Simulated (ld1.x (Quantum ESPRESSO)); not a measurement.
# Barium: generating and testing an ultrasoft potential

Task: generate the file, and judge it by its errors in other configurations, its logarithmic derivatives, its ghosts and its cutoff.

Method: ld1.x (Quantum ESPRESSO) 7.5, PBE, scalar-relativistic.

**1. Settings**

The settings as typed:

```
element                 : barium (Ba, Z = 56)
type                    : ultrasoft
frozen core             : [Kr] 4d10
valence charge          : 10
reference configuration : 5s2 5p6 5d0 6s2 6p0
partial waves           : 5s (bound): rcut 2.70, rcutus 3.00 bohr; 6s (bound): rcut 2.70, rcutus 3.00 bohr; 5p (bound): rcut 2.90, rcutus 3.45 bohr; 6p (bound, empty): rcut 2.90, rcutus 3.45 bohr; 5d (bound, empty): rcut 2.25, rcutus 2.95 bohr; 5d channel at 2.65 Ry: rcut 2.25, rcutus 2.95 bohr; 4f channel at -0.2 Ry: rcut 2.65, rcutus 3.65 bohr; 4f channel at 2.05 Ry: rcut 2.65, rcutus 3.65 bohr
local potential         : all-electron potential smoothed inside 2.25 bohr (lloc = -2)
core correction         : Bessel-smoothed model core inside 2.20 bohr
augmentation charge     : PSQ, inside the norm-conserving radii
```

**2. Generation**

Ba.in

```
 &input
   title='Ba', zed=56., rel=1, dft='PBE', iswitch=3,
   config='[Xe] 4f-2 5d0 6s2 6p0',
   nld=4, rlderiv=3.95, eminld=-4.0, emaxld=5.0, deld=0.02
 /
 &inputp
   pseudotype=3, tm=.true., lloc=-2, rcloc=2.25,
   nlcc=.true., new_core_ps=.true., rcore=2.20,
   which_augfun='PSQ', rmatch_augfun_nc=.true.,
   file_pseudopw='Ba.UPF', file_wfcaegen='ae.wfc', file_wfcncgen='nc.wfc', file_beta='beta', file_chi='chi', file_wfcusgen='us.wfc'
 /
8
5S  1  0   2.00   0.00  2.70  3.00  0.0
6S  2  0   2.00   0.00  2.70  3.00  0.0
5P  2  1   6.00   0.00  2.90  3.45  0.0
6P  3  1   0.00   0.00  2.90  3.45  0.0
5D  3  2   0.00   0.00  2.25  2.95  0.0
5D  3  2   0.00   2.65  2.25  2.95  0.0
4F  4  3  -2.00  -0.20  2.65  3.65  0.0
4F  4  3  -2.00   2.05  2.65  3.65  0.0
 &test
   configts(1)='5s2 5p6 5d0 6s2 6p0'
 /
```

Run with:

```
$ ld1.x < Ba.in > Ba.out
```

Output in Ba.out (without the banner and most projector matrices):

```text
     Program LD1 v.7.5
     --------------------------- All-electron run ----------------------------

     Ba
     scalar relativistic calculation

     atomic number is 56.00
     dft =PBE   lsd =0 sic =0 latt =0  beta=0.20 tr2=1.0E-14
     Exchange-correlation= PBE
                           (   1   4   3   4   0   0   0)
     mesh =1251 r(mesh) =  99.44933 a.u. xmin = -7.00 dx = 0.01250
     1 Ry =  13.60569312 eV, c = 137.03599908

     n l     nl                  e(Ry)          e(Ha)          e(eV)
     1 0     1S 1( 2.00)     -2738.5853     -1369.2927    -37260.3516
     2 0     2S 1( 2.00)      -432.8599      -216.4299     -5889.3583
     2 1     2P 1( 6.00)      -388.1370      -194.0685     -5280.8732
     3 0     3S 1( 2.00)       -91.3707       -45.6853     -1243.1616
     3 1     3P 1( 6.00)       -77.0351       -38.5175     -1048.1154
     4 0     4S 1( 2.00)       -17.9264        -8.9632      -243.9009
     4 1     4P 1( 6.00)       -13.3031        -6.6515      -180.9974
     3 2     3D 1(10.00)       -56.2210       -28.1105      -764.9254
     5 0     5S 1( 2.00)        -2.4750        -1.2375       -33.6742
     5 1     5P 1( 6.00)        -1.3771        -0.6885       -18.7362
     4 2     4D 1(10.00)        -6.5915        -3.2957       -89.6816
     5 2     5D 1( 0.00)        -0.1483        -0.0742        -2.0184
     6 0     6S 1( 2.00)        -0.2374        -0.1187        -3.2298
     6 1     6P 1( 0.00)        -0.0914        -0.0457        -1.2431

     final scf error:  4.6E-15 reached in  24 iterations

     Etot =  -16271.136493 Ry,   -8135.568246 Ha, -221380.089882 eV

     Ekin =   17177.543448 Ry,    8588.771724 Ha,  233712.384758 eV
     Encl =  -39371.507813 Ry,  -19685.753907 Ha, -535676.653095 eV
     Eh   =    6317.763271 Ry,    3158.881635 Ha,   85957.548284 eV
     Exc  =    -394.935398 Ry,    -197.467699 Ha,   -5373.369828 eV

     normalization and overlap integrals

     s(1S/1S) =  1.000000  <r> =   0.0256  <r2> =    0.0009  r(max) =   0.0164
     s(2S/2S) =  1.000000  <r> =   0.1097  <r2> =    0.0142  r(max) =   0.0930
     s(2P/2P) =  1.000000  <r> =   0.0962  <r2> =    0.0113  r(max) =   0.0742
     s(3S/3S) =  1.000000  <r> =   0.2919  <r2> =    0.0974  r(max) =   0.2657
     s(3P/3P) =  1.000000  <r> =   0.2899  <r2> =    0.0975  r(max) =   0.2591
     s(4S/4S) =  1.000000  <r> =   0.6739  <r2> =    0.5124  r(max) =   0.6217
     s(4P/4P) =  1.000000  <r> =   0.7155  <r2> =    0.5822  r(max) =   0.6535
     s(3D/3D) =  1.000000  <r> =   0.2666  <r2> =    0.0839  r(max) =   0.2148
     s(5S/5S) =  1.000000  <r> =   1.6386  <r2> =    3.0189  r(max) =   1.4728
     s(5P/5P) =  1.000000  <r> =   1.9202  <r2> =    4.1873  r(max) =   1.6689
     s(4D/4D) =  1.000000  <r> =   0.8004  <r2> =    0.7442  r(max) =   0.6957
     s(5D/5D) =  1.000000  <r> =   3.5600  <r2> =   15.5520  r(max) =   2.4897
     s(6S/6S) =  1.000000  <r> =   4.7902  <r2> =   25.9466  r(max) =   4.1564
     s(6P/6P) =  1.000000  <r> =   6.4470  <r2> =   47.4223  r(max) =   5.4040

     ------------------------ End of All-electron run ------------------------

     --------------------- Generating US pseudopotential ---------------------

      Generating local potential from pseudized AE potential:
      Matching radius rcloc =   2.2500
      Enforcing V''(0)=0 (lloc=-2)

      Local pseudo, rcloc= 2.225 Estimated cut-off energy=     6.36 Ry

      Computing core charge for nlcc:

       r > 2.22 : true rho core
      Core charge pseudized with two Bessel functions
      Integrated core pseudo-charge :   0.98
      Wfc-us  5S rcutus= 3.003  Estimated cut-off energy=     6.34 Ry
      Wfc-us  6S rcutus= 3.003  Estimated cut-off energy=    12.91 Ry
      Wfc-us  5P rcutus= 3.489  Estimated cut-off energy=     7.19 Ry
      Wfc-us  6P rcutus= 3.489  Estimated cut-off energy=    13.48 Ry
      Wfc-us  5D rcutus= 2.929  Estimated cut-off energy=    13.12 Ry
      Wfc-us  5D rcutus= 2.929  Estimated cut-off energy=    25.24 Ry
      Wfc-us  4F rcutus= 3.668  Estimated cut-off energy=    10.44 Ry
      Wfc-us  4F rcutus= 3.668  Estimated cut-off energy=    14.38 Ry

     Q pseudized with Bessel functions
     Expected ecutrho=     120.1016 due to l1=  2   l2=  3

     ------------------- End of pseudopotential generation -------------------

     [... the all-electron block is printed once more ...]


     Computing logarithmic derivative in   3.92913
     Computing logarithmic derivative in   3.92913
     Computing the partial wave expansion
     R is outside the sphere for l=    0 j= 0.00
     R is outside the sphere for l=    0 j= 0.00
     R is outside the sphere for l=    1 j= 0.00
     R is outside the sphere for l=    1 j= 0.00
     R is outside the sphere for l=    2 j= 0.00
     R is outside the sphere for l=    2 j= 0.00
     R is outside the sphere for l=    3 j= 0.00
     R is outside the sphere for l=    3 j= 0.00

     ---------------------- Testing the pseudopotential ----------------------

     Ba
     scalar relativistic calculation

     atomic number is 56.00   valence charge is 10.00
     dft =PBE   lsd =0 sic =0 latt =0  beta=0.20 tr2=1.0E-14
     mesh =1251 r(mesh) =  99.44933 xmin = -7.00 dx = 0.01250

     n l     nl             e AE (Ry)        e PS (Ry)    De AE-PS (Ry)
     1 0     5S   1( 2.00)       -2.47501       -2.47498       -0.00002
     2 1     5P   1( 6.00)       -1.37708       -1.37707       -0.00001
     3 2     5D   1( 0.00)       -0.14835       -0.14835       -0.00000
     2 0     6S   1( 2.00)       -0.23738       -0.23738       -0.00000
     3 1     6P   1( 0.00)       -0.09137       -0.09137        0.00000

     eps = 1.6E-16  iter =  6

     Etot =  -16271.136493 Ry,   -8135.568246 Ha, -221380.089882 eV
     Etotps =   -53.373200 Ry,     -26.686600 Ha,    -726.179377 eV

     Ekin =       9.540970 Ry,       4.770485 Ha,     129.811508 eV
     Encl =     -99.861491 Ry,     -49.930746 Ha,   -1358.684802 eV
     Ehrt =      40.832998 Ry,      20.416499 Ha,     555.561245 eV
     Ecxc =      -8.422509 Ry,      -4.211255 Ha,    -114.594077 eV
     (Ecc =      -0.652742 Ry,      -0.326371 Ha,      -8.881012 eV)
     Epseu=       4.536832 Ry,       2.268416 Ha,      61.726749 eV

     ---------------------- End of pseudopotential test ----------------------
```

Run time: 1.8 s. Hardware: 1 thread of Neoverse-V1, shared host. This counts the later configuration tests of the new file too.

Partial waves on a coarse radial grid (AE all-electron, PS pseudo):

| r (bohr) | 6p AE | 6p PS |
| --- | --- | --- |
| 0.182 | 0.0656 | 0.0242 |
| 0.365 | -0.0272 | 0.0930 |
| 0.548 | -0.1074 | 0.1941 |
| 0.730 | -0.0576 | 0.3092 |
| 0.912 | 0.0380 | 0.4191 |
| 1.095 | 0.1207 | 0.5057 |
| 1.277 | 0.1699 | 0.5543 |
| 1.460 | 0.1858 | 0.5580 |
| 1.642 | 0.1745 | 0.5174 |
| 1.825 | 0.1436 | 0.4390 |
| 2.007 | 0.1004 | 0.3357 |
| 2.190 | 0.0500 | 0.2205 |
| 2.372 | -0.0029 | 0.1076 |
| 2.555 | -0.0560 | 0.0058 |
| 2.738 | -0.1073 | -0.0788 |
| 2.920 | -0.1552 | -0.1455 |
| 3.102 | -0.1996 | -0.1976 |
| 3.285 | -0.2404 | -0.2403 |
| 3.468 | -0.2771 | -0.2771 |
| 3.650 | -0.3098 | -0.3098 |
| 3.832 | -0.3386 | -0.3386 |
| 4.015 | -0.3638 | -0.3638 |
| 4.198 | -0.3853 | -0.3853 |
| 4.380 | -0.4030 | -0.4030 |
| 4.562 | -0.4173 | -0.4173 |
| 4.745 | -0.4283 | -0.4283 |

**3. Testing the new file in other configurations**

Ba.test.in

```
 &input
   title='Ba', zed=56., rel=1, dft='PBE', iswitch=2,
   config='[Xe] 4f-2 5d0 6s2 6p0'
 /
 &test
   file_pseudo='Ba.UPF', nconf=8,
   configts(1)='5s2 5p6 5d0 6s2 6p0',
   configts(2)='5s2 5p6 5d0 6s1 6p0',
   configts(3)='5s2 5p6 5d0 6s0 6p0',
   configts(4)='5s2 5p6 5d0 6s1.5 6p0',
   configts(5)='5s2 5p6 5d0 6s1 6p1',
   configts(6)='5s2 5p5 5d0 6s2 6p0',
   configts(7)='5s2 5p6 5d0 6s0 6p1',
   configts(8)='5s2 5p6 5d0 6s0 6p2'
 /
```

Run with:

```
$ ld1.x < Ba.test.in > Ba.test.out
```

Ba.test.out, the pseudopotential blocks, each with the warnings that came before it:

```text
     ---------------------- Testing the pseudopotential ----------------------

     Ba
     scalar relativistic calculation

     atomic number is 56.00   valence charge is 10.00
     dft =PBE   lsd =0 sic =0 latt =0  beta=0.20 tr2=1.0E-14
     mesh =1251 r(mesh) =  99.44933 xmin = -7.00 dx = 0.01250

     n l     nl             e AE (Ry)        e PS (Ry)    De AE-PS (Ry)
     1 0     5S   1( 2.00)       -2.47501       -2.47498       -0.00002
     2 1     5P   1( 6.00)       -1.37708       -1.37707       -0.00001
     3 2     5D   1( 0.00)       -0.14835       -0.14835       -0.00000
     2 0     6S   1( 2.00)       -0.23738       -0.23738       -0.00000
     3 1     6P   1( 0.00)       -0.09137       -0.09137        0.00000

     eps = 1.6E-16  iter =  6

     Etot =  -16271.136493 Ry,   -8135.568246 Ha, -221380.089881 eV
     Etotps =   -53.373200 Ry,     -26.686600 Ha,    -726.179377 eV

     Ekin =       9.540970 Ry,       4.770485 Ha,     129.811508 eV
     Encl =     -99.861491 Ry,     -49.930746 Ha,   -1358.684802 eV
     Ehrt =      40.832998 Ry,      20.416499 Ha,     555.561245 eV
     Ecxc =      -8.422509 Ry,      -4.211255 Ha,    -114.594077 eV
     (Ecc =      -0.652742 Ry,      -0.326371 Ha,      -8.881012 eV)
     Epseu=       4.536832 Ry,       2.268416 Ha,      61.726749 eV

     ---------------------- End of pseudopotential test ----------------------

     ---------------------- Testing the pseudopotential ----------------------

     Ba
     [...]
     n l     nl             e AE (Ry)        e PS (Ry)    De AE-PS (Ry)
     1 0     5S   1( 2.00)       -2.89147       -2.89254        0.00108
     2 1     5P   1( 6.00)       -1.79045       -1.78911       -0.00134
     3 2     5D   1( 0.00)       -0.51980       -0.51725       -0.00256
     2 0     6S   1( 1.00)       -0.55743       -0.55877        0.00134
     3 1     6P   1( 0.00)       -0.36654       -0.36312       -0.00342

     eps = 4.2E-16  iter =  9

     Etot =  -16270.742401 Ry,   -8135.371201 Ha, -221374.727994 eV
     Etotps =   -52.978677 Ry,     -26.489339 Ha,    -720.811623 eV
     dEtot_ae =       0.394091 Ry
     dEtot_ps =       0.394523 Ry,   Delta E=      -0.000431 Ry

     [...]
     ---------------------- End of pseudopotential test ----------------------

     BEWARE! Errors in PS-KS equations
     Warning: n=1, l=0 expected 0 nodes, found 1
     Warning: n=2, l=0 expected 1 nodes, found 3
     Warning: n=2, l=1 expected 0 nodes, found 1
     ---------------------- Testing the pseudopotential ----------------------

     Ba
     [...]
     n l     nl             e AE (Ry)        e PS (Ry)    De AE-PS (Ry)
     1 0     5S   1( 2.00)       -3.37958       -3.37958        0.00000
     2 1     5P   1( 6.00)       -2.27161       -2.27161        0.00000
     3 2     5D   1( 0.00)       -0.94884       -0.94884        0.00000
     2 0     6S   1( 0.00)       -0.90720       -0.90720        0.00000
     3 1     6P   1( 0.00)       -0.65975       -0.65975        0.00000

     eps = 1.0E-29  iter =  3

     Etot =  -16270.008742 Ry,   -8135.004371 Ha, -221364.746053 eV
     Etotps =   -21.041566 Ry,     -10.520783 Ha,    -286.285084 eV
     dEtot_ae =       1.127751 Ry
     dEtot_ps =      32.331634 Ry,   Delta E=     -31.203884 Ry

     [...]
     ---------------------- End of pseudopotential test ----------------------

     ---------------------- Testing the pseudopotential ----------------------

     Ba
     [...]
     n l     nl             e AE (Ry)        e PS (Ry)    De AE-PS (Ry)
     1 0     5S   1( 2.00)       -2.67327       -2.67329        0.00002
     2 1     5P   1( 6.00)       -1.57418       -1.57341       -0.00077
     3 2     5D   1( 0.00)       -0.32586       -0.32487       -0.00099
     2 0     6S   1( 1.50)       -0.39253       -0.39279        0.00025
     3 1     6P   1( 0.00)       -0.22389       -0.22287       -0.00102

     eps = 4.3E-17  iter =  9

     Etot =  -16270.979487 Ry,   -8135.489744 Ha, -221377.953717 eV
     Etotps =   -53.216135 Ry,     -26.608067 Ha,    -724.042396 eV
     dEtot_ae =       0.157005 Ry
     dEtot_ps =       0.157065 Ry,   Delta E=      -0.000060 Ry

     [...]
     ---------------------- End of pseudopotential test ----------------------
```

5 tests gave no usable energy difference (5s2 5p6 5d0 6s0 6p0; 5s2 5p6 5d0 6s1 6p1; 5s2 5p5 5d0 6s2 6p0; 5s2 5p6 5d0 6s0 6p1; others); the test run stopped with "negative rho".

The tests as a table, with energies relative to 5s2 5p6 5d0 6s2 6p0.

```csv
valence configuration,charge,ΔE all-electron (eV),error AE − PS (meV)
5s2 5p6 5d0 6s1 6p0,+1,5.362,-5.9
5s2 5p6 5d0 6s1.5 6p0,+0.5,2.136,-0.8
```

**4. Does it scatter like the atom?**

Taken from the files of the generation run. The phase is arctan(r·u′/u) with u = r·R, unwrapped, with energies in Ry. A pole is an energy at which the radial function vanishes at the test radius. The pseudo phase is shifted by a multiple of π to meet the all-electron one at the reference energy. Levels narrower than the energy grid can be missing from the poles. Left out: p, where the overlap operator is not positive , so their phases aren't trusted. The last column is the largest difference on the grid between −1 and +1 Ry.

| channel | radius (bohr) | reference (Ry) | poles AE | poles PS | window around the reference with phases within 0.05 rad (Ry) | largest difference near zero (rad) |
| --- | --- | --- | --- | --- | --- | --- |
| s | 3.93 | -0.24 | -2.46, 1.03 | -2.46, 0.99, 3.38 | below 1.8 | 0.006 |
| d | 3.93 | -0.15 | 0.22, 3.22 | 0.22, 3.23 | below 4.7 | 0.004 |
| f | 3.93 | -0.20 | 0.19, 2.05 | 0.30, 2.05 | below 0.0 | 0.364 |

Phases (rad) along the scan:

| E (Ry) | f AE | f PS | s AE | s PS |
| --- | --- | --- | --- | --- |
| -4.00 | 1.448 | 1.449 | 1.432 | 1.432 |
| -3.52 | 1.441 | 1.441 | 1.421 | 1.421 |
| -3.04 | 1.432 | 1.433 | 1.404 | 1.404 |
| -2.56 | 1.421 | 1.422 | 1.336 | 1.336 |
| -2.08 | 1.407 | 1.408 | -1.762 | -1.762 |
| -1.60 | 1.388 | 1.389 | -1.807 | -1.807 |
| -1.12 | 1.360 | 1.362 | -1.882 | -1.882 |
| -0.64 | 1.313 | 1.315 | -2.077 | -2.078 |
| -0.16 | 1.192 | 1.193 | -3.240 | -3.240 |
| 0.32 | -1.840 | -1.612 | -4.451 | -4.454 |
| 0.80 | -2.536 | -2.173 | -4.662 | -4.667 |
| 1.28 | -4.310 | -4.182 | -4.756 | -4.770 |
| 1.76 | -4.632 | -4.627 | -4.836 | -4.885 |
| 2.24 | -4.756 | -4.754 | -4.954 | -5.388 |
| 2.72 | -4.873 | -4.847 | -5.336 | -7.613 |
| 3.20 | -5.181 | -4.972 | -7.142 | -7.817 |
| 3.68 | -7.196 | -5.292 | -7.621 | -7.904 |
| 4.16 | -7.670 | -6.675 | -7.740 | -7.994 |
| 4.64 | -7.778 | -7.461 | -7.798 | -8.195 |

**5. Plane-wave convergence, by spherical Bessel functions**

A separate test, outside the generator: the pseudo-atom's Hamiltonian at the reference potential is diagonalised in spherical Bessel functions j_l(qr) that vanish at 20 bohr, with q² up to the cutoff.

No cutoffs are read. The overlap operator is not positive in p (lowest eigenvalue -0.164), so the test is not defined there. The ghost test is not conclusive.

**6. Summary of results**

| quantity | value |
| --- | --- |
| cutoffs | not determined |
| bound ghosts | not determined |
| largest test error (AE − PS) | -5.9 meV, for 5s2 5p6 5d0 6s1 6p0 (5 tests unsolved) |
| largest phase difference near zero energy, channels read | 0.364 rad |
| lowest eigenvalue of the overlap (Bessel basis) | -0.164 (p) |
| density cutoff estimated by the generator | 120 Ry |

In words: The overlap operator is not positive definite in p, so a plane-wave run would break down once the basis is large enough. By total energies transferability is good where solved: the largest error is 5.9 meV on 5.4 eV, for 5s2 5p6 5d0 6s1 6p0. The test run broke off, so later configurations gave nothing; the verdict rests on few tests. No cutoffs are read. Ghosts could not be judged. Of the channels read, f scatters worst near zero energy, by up to 0.36 rad. All of this concerns the isolated atom, not yet a solid.
